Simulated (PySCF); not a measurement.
# FCI/STO-3G run of GeH2 (SMILES [H][Ge][H])

What is the energy change on altering one bond length of GeH2 at FCI/STO-3G? 

Program for the calculation: PySCF 2.14.0.

13 further runs of the same task are left out: 1 that didn't finish, 12 set aside as unsound or not needed.

## (1) The molecule

GeH2: 3 atoms, total charge 0, spin state singlet. SMILES: `[H][Ge][H]`. The shape comes from GFN2-xTB, which is rough for such elements, and wasn't checked as a minimum.

Bond lengths: Ge1–H2 1.609 Å, Ge1–H3 1.607 Å. Angles: H2–Ge1–H3 86.5°.

## (2) A single-point energy at FCI/STO-3G

File input.xyz:

```xyz
3
GeH2
Ge     0.004590    -0.009050    -0.781020
H      1.098840    -0.017820     0.398440
H     -1.103430     0.026870     0.382580
```

File input.py:

```python
from pyscf import gto, scf, mcscf
from pyscf import fci

mol = gto.M(
    atom='input.xyz',
    max_memory=1860,
    verbose=3,
    basis='sto-3g',
)

mf = scf.RHF(mol)
mf.conv_tol = 1e-10
mf.kernel()
if not mf.converged:
    mf = mf.newton().run(mf.mo_coeff, mf.mo_occ)

cas = mcscf.CASCI(mf, mf.mo_coeff.shape[-1] - 9, (mol.nelec[0] - 9, mol.nelec[1] - 9))  # full CI above the frozen core
cas.fcisolver = fci.direct_spin0.FCI(mol)  # even spin states alone
cas.kernel()
print('<S^2> = %.4f' % cas.fcisolver.spin_square(cas.ci, cas.ncas, cas.nelecas)[0])
etot = cas.e_tot
print('E(%s) = %.9f' % ('FCI', etot))
```

On the command line:

```sh
OMP_NUM_THREADS=1 python input.py
```

Standard output:

```text
converged SCF energy = -2052.81779585146
CASCI E = -2052.87191767187  E(CI) = -101.526566168726  S^2 = 0.0000000
<S^2> = 0.0000
E(FCI) = -2052.871917672
```

Run time: 0.78 s. Hardware: 1 thread of Arm Neoverse V2, shared host; peak memory 0.12 GiB.

## (3) The distorted shape

File run.py:

```python
from pyscf import gto, scf, mcscf
from pyscf import fci

system = gto.Mole()
system.atom = 'Ge 0.558572 -0.027009 -1.362791; H 1.652822 -0.035779 -0.183331; H -1.103430 0.026870 0.382580'
system.max_memory = 1860
system.verbose = 4
system.basis = 'sto-3g'
system.build()

hf = scf.RHF(system)
hf.conv_tol = 1e-10
hf.kernel()
if not hf.converged:
    hf = hf.newton().run(hf.mo_coeff, hf.mo_occ)

cas = mcscf.CASCI(hf, hf.mo_coeff.shape[-1] - 9, (system.nelec[0] - 9, system.nelec[1] - 9))  # full CI above the frozen core
cas.fcisolver = fci.direct_spin0.FCI(system)  # even spin states alone
cas.kernel()
print('<S^2> = %.4f' % cas.fcisolver.spin_square(cas.ci, cas.ncas, cas.nelecas)[0])
e_tot = cas.e_tot
print('Final energy', e_tot)
```

On the command line:

```sh
OMP_NUM_THREADS=1 python run.py
```

Standard output:

```text
PySCF version 2.14.0

[INPUT] num. atoms = 3
[INPUT] num. electrons = 34
[INPUT] charge = 0
[INPUT] spin (= nelec alpha-beta = 2S) = 0
[INPUT] symmetry False subgroup None
[INPUT] Mole.unit = angstrom
[INPUT] Symbol           X                Y                Z      unit          X                Y                Z       unit  Magmom
[INPUT]  1 Ge     0.558572000000  -0.027009000000  -1.362791000000 AA    1.055548100851  -0.051039612898  -2.575301755022 Bohr   0.0
[INPUT]  2 H      1.652822000000  -0.035779000000  -0.183331000000 AA    3.123380912656  -0.067612511011  -0.346445380143 Bohr   0.0
[INPUT]  3 H     -1.103430000000   0.026870000000   0.382580000000 AA   -2.085180497629   0.050776940967   0.722971420736 Bohr   0.0

nuclear repulsion = 17.7373462411847
number of shells = 10
number of NR pGTOs = 60
number of NR cGTOs = 20
basis = sto-3g
ecp = {}

[... 39 lines left out ...]
converged SCF energy = -2052.67242955997
[... 1 line left out ...]
******** <class 'pyscf.mcscf.casci.CASCI'> ********
CAS (8e+8e, 11o), ncore = 9, nvir = 0
natorb = False
canonicalization = True
sorting_mo_energy = False
******** <class 'pyscf.fci.direct_spin0.FCISolver'> ********
max. cycles = 100
conv_tol = 1e-10
davidson only = False
linear dependence = 1e-14
level shift = 0.001
max iter space = 12
nroots = 1
pspace_size = 400
spin = None
Density matrix diagonal elements [1.99925028 1.99989368 1.99990328 1.99702236 1.99992517 1.97048751
 1.9374253  1.75372239 0.04400008 0.258553   0.03981695]
CASCI converged
CASCI E = -2052.77377801817  E(CI) = -99.8297376043697  S^2 = 0.0000000
<S^2> = 0.0000
Final energy -2052.773778018173
```

It took 0.8 s on 1 thread of Arm Neoverse V2, shared host; peak memory 0.12 GiB.

## (4) Outcome

At FCI/STO-3G, 9 core orbitals frozen:

| quantity | value |
| --- | --- |
| first shape: total energy | -2052.87192 Eh |
| first shape: dipole moment (Hartree–Fock density) | 0.16 D |
| first shape: HOMO energy (Hartree–Fock orbitals) | -6.47 eV |
| first shape: LUMO energy (Hartree–Fock orbitals) | 4.69 eV |
| first shape: HOMO–LUMO gap (Hartree–Fock orbitals) | 11.16 eV |
| first shape: correlation energy (9 core orbitals frozen) | -54.1 mEh |
| distorted shape: total energy | -2052.77378 Eh |
| distorted shape: dipole moment (Hartree–Fock density) | 1.72 D |
| distorted shape: HOMO energy (Hartree–Fock orbitals) | -5.35 eV |
| distorted shape: LUMO energy (Hartree–Fock orbitals) | 4.25 eV |
| distorted shape: HOMO–LUMO gap (Hartree–Fock orbitals) | 9.60 eV |
| distorted shape: correlation energy (9 core orbitals frozen) | -101.3 mEh |
| energy change with the Ge1–H3 bond stretched from 1.607 to 2.411 Å | 2.671 eV |

With the Ge1–H3 bond stretched from 1.607 to 2.411 Å the energy rises by 2.67 eV (258 kJ/mol). The first shape isn't relaxed at this level, so the change isn't measured from a minimum. The minimal basis adds a large error of its own. Mulliken charges (distorted shape) of the mean-field density run from -0.24 on H3 to +0.42 on Ge1.
